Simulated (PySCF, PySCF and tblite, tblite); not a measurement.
# PhCHFCH3 (C₈H₉F): conformers and averaged spectra

Which conformers does PhCHFCH3 (C₈H₉F) (`C[C@@H](F)c1ccccc1`) populate, and what do their averaged NMR parameters look like?

Computed with tblite 0.8.0 (tight binding) and PySCF 2.14.0 (DFT, with response routines of our own); each step states its level. Atoms count from 0 throughout.

## 1. The molecule as given

18 atoms, charge 0, multiplicity 1; geometry from: MMFF94s geometry.

Bonds of the start (Å): C0–C1 1.53, C0–H10 1.09, C0–H11 1.10, C0–H9 1.08, C1–C3 1.51, C1–F2 1.38, C1–H12 1.08, C3–C4 1.41, C3–C8 1.39, C4–C5 1.40, C4–H13 1.09, C5–C6 1.39, C5–H14 1.08, C6–C7 1.39, C6–H15 1.10, C7–C8 1.40, C7–H16 1.09, C8–H17 1.08.

## 2. GFN2-xTB relaxation, conformer 1

What the job is given:

```
{"job": {"xc": "GFN2-xTB", "basis": "xTB", "kind": "relax"}, "charge": 0, "multiplicity": 1}
C      2.473900     0.595300     0.098700
C      1.480600     0.059300    -0.939400
F      1.994800    -1.140800    -1.373800
C      0.090400    -0.068900    -0.370300
C     -0.415500    -1.334900     0.006000
C     -1.703800    -1.456200     0.528400
C     -2.490300    -0.320000     0.705800
C     -1.994300     0.937000     0.359700
C     -0.711100     1.053300    -0.176300
H      3.462900     0.667500    -0.332000
H      2.534400    -0.075700     0.960300
H      2.168700     1.586200     0.461600
H      1.449200     0.719200    -1.791400
H      0.198500    -2.226200    -0.140100
H     -2.083700    -2.426900     0.807400
H     -3.493800    -0.418600     1.135900
H     -2.618400     1.818300     0.497200
H     -0.351200     2.038500    -0.449400
```

Command:

```sh
$ OMP_NUM_THREADS=1 python ens_run.py task.json out
```

This one command runs the whole study; its stages follow in the order run.

Log:

```text
step      E/eV     max force
  0    -719.39515    1.278
  1    -719.43922    0.387
  2    -719.45126    0.269
  3    -719.45863    0.251
  4    -719.46184    0.176
  5    -719.46351    0.119
  6    -719.46462    0.102
  7    -719.46568    0.084
  8    -719.46644    0.064
  9    -719.46686    0.046
 10    -719.46709    0.034
 11    -719.46709    0.034
 12    -719.46718    0.028
 13    -719.46740    0.029
 14    -719.46748    0.027
 15    -719.46764    0.024
 16    -719.46776    0.026
 17    -719.46791    0.029
 18    -719.46804    0.030
 19    -719.46816    0.025
 20    -719.46828    0.027
 21    -719.46841    0.028
 22    -719.46855    0.027
 23    -719.46865    0.026
 24    -719.46873    0.023
 25    -719.46880    0.019
 26    -719.46887    0.022
 27    -719.46893    0.018
 28    -719.46899    0.023
 29    -719.46905    0.024
 30    -719.46914    0.028
 31    -719.46924    0.032
 32    -719.46934    0.024
 33    -719.46941    0.019
 34    -719.46949    0.019
 35    -719.46957    0.025
 36    -719.46967    0.028
 37    -719.46980    0.030
 38    -719.46995    0.028
 39    -719.47012    0.036
 40    -719.47027    0.030
 41    -719.47038    0.021
 42    -719.47045    0.021
 43    -719.47051    0.018
 44    -719.47056    0.019
 45    -719.47060    0.018
 46    -719.47063    0.011
 47    -719.47066    0.015
 48    -719.47069    0.017
 49    -719.47072    0.015
 50    -719.47076    0.014
 51    -719.47079    0.014
 52    -719.47083    0.018
 53    -719.47087    0.020
 54    -719.47095    0.023
 55    -719.47108    0.032
 56    -719.47122    0.033
 57    -719.47135    0.026
 58    -719.47146    0.028
 59    -719.47162    0.034
 60    -719.47185    0.052
 61    -719.47216    0.062
 62    -719.47248    0.055
 63    -719.47277    0.035
 64    -719.47300    0.035
 65    -719.47318    0.031
 66    -719.47329    0.025
 67    -719.47335    0.028
 68    -719.47338    0.021
 69    -719.47343    0.015
 70    -719.47348    0.012
 71    -719.47351    0.013
 72    -719.47354    0.012
 73    -719.47356    0.010
 74    -719.47359    0.011
 75    -719.47361    0.008
 76    -719.47362    0.008
 77    -719.47363    0.009
 78    -719.47364    0.008
 79    -719.47365    0.008
 80    -719.47366    0.007
 81    -719.47367    0.007
 82    -719.47367    0.004
 83    -719.47368    0.003
```

Hardware: 1 thread of Arm Neoverse V1, shared host.

Relaxing gained 0.079 eV and moved the atoms by 0.16 Å on average (rms).

## 3. Shieldings, conformer 1: PBE0/pcSseg-1

What the job is given:

```
{"job": {"xc": "PBE0", "basis": "pcSseg-1", "kind": "nmr", "pop": true}, "charge": 0, "multiplicity": 1}
C      2.464047     0.471978     0.153526
C      1.459520     0.146187    -0.947602
F      1.867163    -1.014116    -1.585090
C      0.072371    -0.028776    -0.385940
C     -0.356387    -1.270063     0.063361
C     -1.618810    -1.414480     0.611172
C     -2.457387    -0.319101     0.723127
C     -2.032132     0.922201     0.279931
C     -0.773431     1.067061    -0.274783
H      3.464810     0.544519    -0.265607
H      2.452309    -0.313534     0.905681
H      2.199436     1.415902     0.621270
H      1.469257     0.924999    -1.722099
H      0.298243    -2.123557    -0.030935
H     -1.946717    -2.385087     0.952974
H     -3.442017    -0.431879     1.152226
H     -2.684608     1.778941     0.362590
H     -0.444427     2.035124    -0.625458
```

Log:

```text
coarse grid: 15360 points
cycle   1  E = -409.4725964282  dE =  1.401e+00  |g| = 5.621e-01  |ddm| = 4.013e+00
cycle   2  E = -409.4464872594  dE =  2.611e-02  |g| = 7.233e-01  |ddm| = 1.240e+00
cycle   3  E = -409.5375968269  dE = -9.111e-02  |g| = 8.525e-02  |ddm| = 6.577e-01
cycle   4  E = -409.5388308235  dE = -1.234e-03  |g| = 3.919e-02  |ddm| = 1.141e-01
cycle   5  E = -409.5391768904  dE = -3.461e-04  |g| = 1.236e-02  |ddm| = 5.088e-02
cycle   6  E = -409.5392143031  dE = -3.741e-05  |g| = 3.790e-03  |ddm| = 1.432e-02
cycle   7  E = -409.5392178218  dE = -3.519e-06  |g| = 5.169e-04  |ddm| = 3.735e-03
final grid: 149616 points
cycle   8  E = -409.5989114116  dE = -4.737e-05  |g| = 8.455e-03  |ddm| = 5.759e-02
cycle   9  E = -409.5989064377  dE =  4.974e-06  |g| = 1.017e-02  |ddm| = 1.992e-02
cycle  10  E = -409.5989292046  dE = -2.277e-05  |g| = 1.379e-03  |ddm| = 1.028e-02
cycle  11  E = -409.5989295148  dE = -3.102e-07  |g| = 2.807e-04  |ddm| = 1.430e-03
cycle  12  E = -409.5989295274  dE = -1.260e-08  |g| = 1.288e-04  |ddm| = 3.448e-04
cycle  13  E = -409.5989295317  dE = -4.218e-09  |g| = 3.442e-05  |ddm| = 1.594e-04
cycle  14  E = -409.5989295320  dE = -3.073e-10  |g| = 6.907e-06  |ddm| = 4.029e-05
converged SCF energy = -409.5989295320

GIAO shielding tensors (ppm)
atom      isotropic    diamagn.    paramagn.     s11        s22        s33       span
  0 C      157.415     248.614     -91.199    138.643    151.381    182.221     43.578
  1 C       91.528     239.844    -148.316     60.631     73.308    140.645     80.013
  2 F      380.694     474.083     -93.389    338.753    394.212    409.116     70.363
  3 C       36.492     262.984    -226.493    -55.984     -0.083    165.542    221.526
  4 C       57.219     249.506    -192.287    -49.905     36.575    184.987    234.892
  5 C       52.199     254.023    -201.824    -59.218     36.908    178.908    238.126
  6 C       53.957     253.793    -199.836    -55.387     38.895    178.364    233.751
  7 C       53.665     253.701    -200.036    -56.323     38.832    178.485    234.808
  8 C       57.295     251.519    -194.224    -47.063     46.557    172.392    219.455
  9 H       29.823      27.831       1.992     26.202     26.756     36.510     10.308
 10 H       30.239      30.344      -0.105     26.483     30.111     34.123      7.640
 11 H       30.587      30.134       0.453     26.085     29.865     35.812      9.727
 12 H       25.895      30.288      -4.393     22.446     25.670     29.569      7.123
 13 H       23.750      32.630      -8.880     19.583     22.286     29.380      9.797
 14 H       23.944      30.285      -6.342     20.492     24.329     27.010      6.517
 15 H       24.130      29.602      -5.472     20.783     24.892     26.715      5.932
 16 H       24.107      30.230      -6.123     20.650     24.682     26.988      6.337
 17 H       24.402      33.206      -8.804     20.711     23.444     29.052      8.341
```

It took 36 s on 1 thread of Arm Neoverse V1, shared host; peak memory 1 GiB.

This run: HOMO -7.27 eV, LUMO -0.32 eV; dipole 1.75 D.

## 4. Couplings, conformer 1: B3LYP/pcJ-1+6-31G*

The job, as its differences from that of step 3:

```diff
@@ -1,2 +1,2 @@
-{"job": {"xc": "PBE0", "basis": "pcSseg-1", "kind": "nmr", "pop": true}, "charge": 0, "multiplicity": 1}
+{"job": {"xc": "B3LYP", "basis": {"default": "6-31G*", "H": "pcJ-1", "F": "pcJ-1"}, "nuclei": ["H", "F", "P", "Si", "B"], "kind": "j"}, "charge": 0, "multiplicity": 1}
 C      2.464047     0.471978     0.153526
```

Log:

```text
coarse grid: 15360 points
cycle   1  E = -410.0979352538  dE =  1.322e+00  |g| = 6.282e-01  |ddm| = 3.952e+00
cycle   2  E = -410.0569418628  dE =  4.099e-02  |g| = 8.337e-01  |ddm| = 1.161e+00
cycle   3  E = -410.1803857066  dE = -1.234e-01  |g| = 1.060e-01  |ddm| = 6.428e-01
cycle   4  E = -410.1823506123  dE = -1.965e-03  |g| = 4.474e-02  |ddm| = 1.325e-01
cycle   5  E = -410.1827928086  dE = -4.422e-04  |g| = 1.493e-02  |ddm| = 5.507e-02
cycle   6  E = -410.1828491902  dE = -5.638e-05  |g| = 4.734e-03  |ddm| = 1.811e-02
cycle   7  E = -410.1828548379  dE = -5.648e-06  |g| = 7.012e-04  |ddm| = 4.776e-03
final grid: 149616 points
cycle   8  E = -410.1273284937  dE = -7.688e-05  |g| = 8.016e-03  |ddm| = 3.694e-02
cycle   9  E = -410.1273206977  dE =  7.796e-06  |g| = 1.052e-02  |ddm| = 1.575e-02
cycle  10  E = -410.1273433736  dE = -2.268e-05  |g| = 1.370e-03  |ddm| = 8.750e-03
cycle  11  E = -410.1273436838  dE = -3.102e-07  |g| = 2.778e-04  |ddm| = 1.204e-03
cycle  12  E = -410.1273436946  dE = -1.080e-08  |g| = 1.522e-04  |ddm| = 3.640e-04
cycle  13  E = -410.1273437009  dE = -6.297e-09  |g| = 3.377e-05  |ddm| = 1.856e-04
cycle  14  E = -410.1273437012  dE = -3.058e-10  |g| = 8.119e-06  |ddm| = 3.961e-05
converged SCF energy = -410.1273437012

Indirect spin-spin couplings (Hz)
  i      j    bonds     total        FC       PSO       DSO        SD
  2 F    9 H    3      6.904     5.706     1.650    -0.049    -0.404
  2 F   10 H    3      9.342     8.222     1.630    -0.144    -0.366
  2 F   11 H    3     46.942    48.747     0.335    -1.979    -0.160
  2 F   12 H    2     55.696    51.574     8.555    -0.724    -3.709
  2 F   13 H    4      2.740     2.538    -1.170     1.441    -0.069
  2 F   15 H    6     -0.577    -0.367     0.697    -0.923     0.017
  2 F   16 H    5      0.955     1.103     0.853    -1.016     0.015
  2 F   17 H    4     -1.547    -0.835     0.344    -0.958    -0.098
  9 H   10 H    2    -12.697   -12.201     1.932    -2.427         -
  9 H   11 H    2    -14.130   -13.609     2.058    -2.579         -
  9 H   12 H    3      4.276     4.346     0.166    -0.235         -
  9 H   13 H    5     -0.340    -0.150     0.570    -0.759         -
  9 H   15 H    7     -0.527    -0.221     0.654    -0.959         -
  9 H   16 H    6     -0.153     0.129     0.634    -0.917         -
  9 H   17 H    5     -0.401    -0.227     0.473    -0.646         -
 10 H   11 H    2    -14.825   -14.357     1.938    -2.406         -
 10 H   12 H    3     12.646    13.567     1.794    -2.715         -
 10 H   13 H    5      0.440     0.041    -0.925     1.323         -
 10 H   15 H    7     -0.208     0.034     0.426    -0.668         -
 10 H   16 H    6     -0.285    -0.014     0.522    -0.794         -
 10 H   17 H    5     -0.178     0.068     0.578    -0.824         -
 11 H   12 H    3      2.221     2.230     0.169    -0.177         -
 11 H   13 H    5     -0.236     0.042     0.636    -0.914         -
 11 H   14 H    6     -0.285    -0.004     0.549    -0.830         -
 11 H   15 H    7     -0.254    -0.008     0.438    -0.684         -
 11 H   17 H    5      0.424     0.034    -0.856     1.246         -
 12 H   13 H    4     -1.206    -0.735     1.186    -1.657         -
 12 H   15 H    6     -0.780    -0.404     0.712    -1.088         -
 13 H   14 H    3      8.941     9.111     0.042    -0.212         -
 13 H   15 H    4      0.457     1.099     1.140    -1.783         -
 13 H   17 H    4      1.061     1.739     1.225    -1.903         -
 14 H   15 H    3      8.402     8.629     0.207    -0.434         -
 14 H   16 H    4      0.433     1.101     1.210    -1.878         -
 15 H   16 H    3      8.461     8.686     0.208    -0.433         -
 15 H   17 H    4      0.355     1.006     1.171    -1.823         -
 16 H   17 H    3      8.645     8.839     0.098    -0.291         -
```

Wall time 62 s (1 thread of Arm Neoverse V1, shared host); peak memory 1 GiB.

This run: HOMO -6.76 eV, LUMO -0.12 eV; dipole 1.80 D.

## 5. The ensemble: properties at PBE0/pcSseg-1

What the job is given:

```
{"job": {"study": "conf", "smiles": "C[C@@H](F)c1ccccc1", "search": {"seed": 8229, "n_embed": 60, "ff_keep": 14, "window": 3.0, "nmax": 9, "temps": [200, 250, 298.15, 350, 400], "t_ref": 298.15, "order": 0.002}, "level": {"nmr": {"xc": "PBE0", "basis": "pcSseg-1"}, "j": {"xc": "B3LYP", "basis": {"default": "6-31G*", "H": "pcJ-1", "F": "pcJ-1"}, "nuclei": ["H", "F", "P", "Si", "B"]}}, "kind": "conf"}, "charge": 0, "multiplicity": 1}
C      2.464047     0.471978     0.153526
C      1.459520     0.146187    -0.947602
F      1.867163    -1.014116    -1.585090
C      0.072371    -0.028776    -0.385940
C     -0.356387    -1.270063     0.063361
C     -1.618810    -1.414480     0.611172
C     -2.457387    -0.319101     0.723127
C     -2.032132     0.922201     0.279931
C     -0.773431     1.067061    -0.274783
H      3.464810     0.544519    -0.265607
H      2.452309    -0.313534     0.905681
H      2.199436     1.415902     0.621270
H      1.469257     0.924999    -1.722099
H      0.298243    -2.123557    -0.030935
H     -1.946717    -2.385087     0.952974
H     -3.442017    -0.431879     1.152226
H     -2.684608     1.778941     0.362590
H     -0.444427     2.035124    -0.625458
```

Log:

```text
conformer  sym    E(xTB)   E(DFT)   G(298.15 K)  weight  dipole/D
    1     C1      0.000    0.000    0.000   1.0000    1.752

mean shielding (ppm) by class
class atoms           200 K      250 K   298.15 K      350 K      400 K
  0 C  0            157.415    157.415    157.415    157.415    157.415
  1 C  1             91.528     91.528     91.528     91.528     91.528
  2 F  2            380.694    380.694    380.694    380.694    380.694
  3 C  3             36.492     36.492     36.492     36.492     36.492
  4 C  4,8           57.257     57.257     57.257     57.257     57.257
  5 C  5,7           52.932     52.932     52.932     52.932     52.932
  6 C  6             53.957     53.957     53.957     53.957     53.957
  7 H  9,10,11       30.216     30.216     30.216     30.216     30.216
  8 H  12            25.895     25.895     25.895     25.895     25.895
  9 H  13,17         24.076     24.076     24.076     24.076     24.076
 10 H  14,16         24.025     24.025     24.025     24.025     24.025
 11 H  15             24.13      24.13      24.13      24.13      24.13
```

Hardware: 1 thread of Arm Neoverse V1, shared host.

The search (ETKDG, MMFF94s, GFN2-xTB) embedded 60 structures, kept 1 distinct ones after the force field and 1 after xTB; 1 within 3.0 kcal/mol was carried on. Energies: PBE0/pcSseg-1 with D3(BJ).

Conformer by conformer (298 K):

```
no.  group  mirror pair  ΔE xTB  ΔE DFT    ΔG  weight (%)  μ (D)  F2–C1–C3–C4 (°)     A, B, C (GHz)
  1     C1           no    0.00    0.00  0.00       100.0   1.75               32  3.49, 1.12, 0.97
```

Energies in kcal/mol. ΔG holds xTB vibrations and rotation, symmetry numbers and mirror pairs.

Shifts against references run at the same level (¹H TMS 31.72, ¹⁹F CFCl3 170.9, ¹³C TMS 186.9 ppm of shielding), by class of atoms, at 298 K:

```
       atoms                                             environment  average
          C3                             substituted aromatic carbon    150.4
      C5, C7                                             aromatic CH    134.0
          C6                                             aromatic CH    133.0
      C4, C8                                             aromatic CH    129.7
          C1                 sp3 CH bonded to F, on an aromatic ring     95.4
          C0                                           methyl carbon     29.5
    H14, H16                              hydrogen on an aromatic CH     7.69
    H13, H17                              hydrogen on an aromatic CH     7.64
         H15                              hydrogen on an aromatic CH     7.59
         H12  hydrogen on an sp3 CH bonded to F, on an aromatic ring     5.82
H9, H10, H11                             hydrogen on a methyl carbon     1.50
          F2                               fluorine on an sp3 carbon   -209.7
```

Couplings (Hz, B3LYP/pcJ-1+6-31G*; one pair named for each class), from conformers that hold 100 % of the weight:

```
   pair  bonds  average
 F2–H12      2     55.7
 H9–H10      2    -13.9
  F2–H9      3     21.1
H13–H14      3      8.8
H14–H15      3      8.4
 H9–H12      3      6.4
H13–H17      4      1.1
 F2–H13      4      0.6
H12–H13      4     -0.6
```

Effective distances for nuclear Overhauser effects, ⟨r⁻⁶⟩^(−1/6) over all pairs of two classes (Å): H14···H15 2.47; H9···H12 2.62; H12···H13 2.73; H13···H14 2.76; H9···H13 3.43.

## 6. Results

| quantity | value |
| --- | --- |
| conformers | 1; the first in weight is no. 1 (C1), 100 % at 298 K |
| root-mean-square dipole | 1.75 D |
| averaged ¹³C shifts (PBE0/pcSseg-1) | 150.4, 134.0, 133.0, 129.7, 95.4, 29.5 ppm |
| averaged ¹H shifts (PBE0/pcSseg-1) | 7.69, 7.64, 7.59, 5.82, 1.50 ppm |
| averaged ¹⁹F shifts (PBE0/pcSseg-1) | -209.7 ppm |

**Reading.** The search found one conformer in the window, so the averages are its own values.
